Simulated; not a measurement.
# PIr2: the cost of one run

Method: DFT PBE, scalar-relativistic, plane waves, PAW.

## Step 1: The starting structure

Symmetry: Fm-3m, No. 225, cubic system. Conventional cell: a = 5.535 Å, b = 5.535 Å, c = 5.535 Å, α = 90.00°, β = 90.00°, γ = 90.00°. P (site symmetry m-3m) has 8 Ir at 2.40 Å as nearest neighbours. Around Ir (site symmetry -43m) lie 4 P at 2.40 Å.

As a file:

```xyz
3
Lattice="0.0000 2.7675 2.7675 2.7675 0.0000 2.7675 2.7675 2.7675 0.0000" Properties=species:S:1:pos:R:3 pbc="T T T"
P     0.0000    0.0000    0.0000
Ir    1.3838    1.3838    1.3838
Ir    4.1513    4.1513    4.1513
```

This is candidate A: structure reported for this formula (Fm-3m, No. 225).

(A quick probe on a coarse mesh, which set the mesh and smearing, is not shown.)

## Step 3: Rough relaxation on the coarse mesh (candidate A)

input.yaml

```yaml
crystal:
  lattice:
    - [0.0, 2.7675, 2.7675]
    - [2.7675, 0.0, 2.7675]
    - [2.7675, 2.7675, 0.0]
  atoms:
    - { symbol: P, position: [0.0, 0.0, 0.0] }
    - { symbol: Ir, position: [0.25, 0.25, 0.25] }
    - { symbol: Ir, position: [0.75, 0.75, 0.75] }
basis:
  ecutwfc: 420
kpoints:
  mp_grid: { grid: [6, 6, 6] }
hamiltonian:
  xc: pbe
scf:
  occupations: { method: gaussian, width: 0.1 }
  lower_state_search: "off"
output:
  forces: true
  stress: true
  eigenvalues: true
relax:
  adjacent_minimum: "off"
  f_tol: 0.04
  max_steps: 70
  cell: { stress_tol: 0.4 }
```

Started as:

```bash
dft run input.yaml --threads 1 --pin off --max-ram 2560MiB --backend cpu --events-out ev --progress --plain --runs-dir out
```

Q: Estimate wall time and peak memory on 1 thread of Intel Xeon 6975P-C (Granite Rapids), shared host.

About 2.5 s, with a peak of 0.35 GiB.
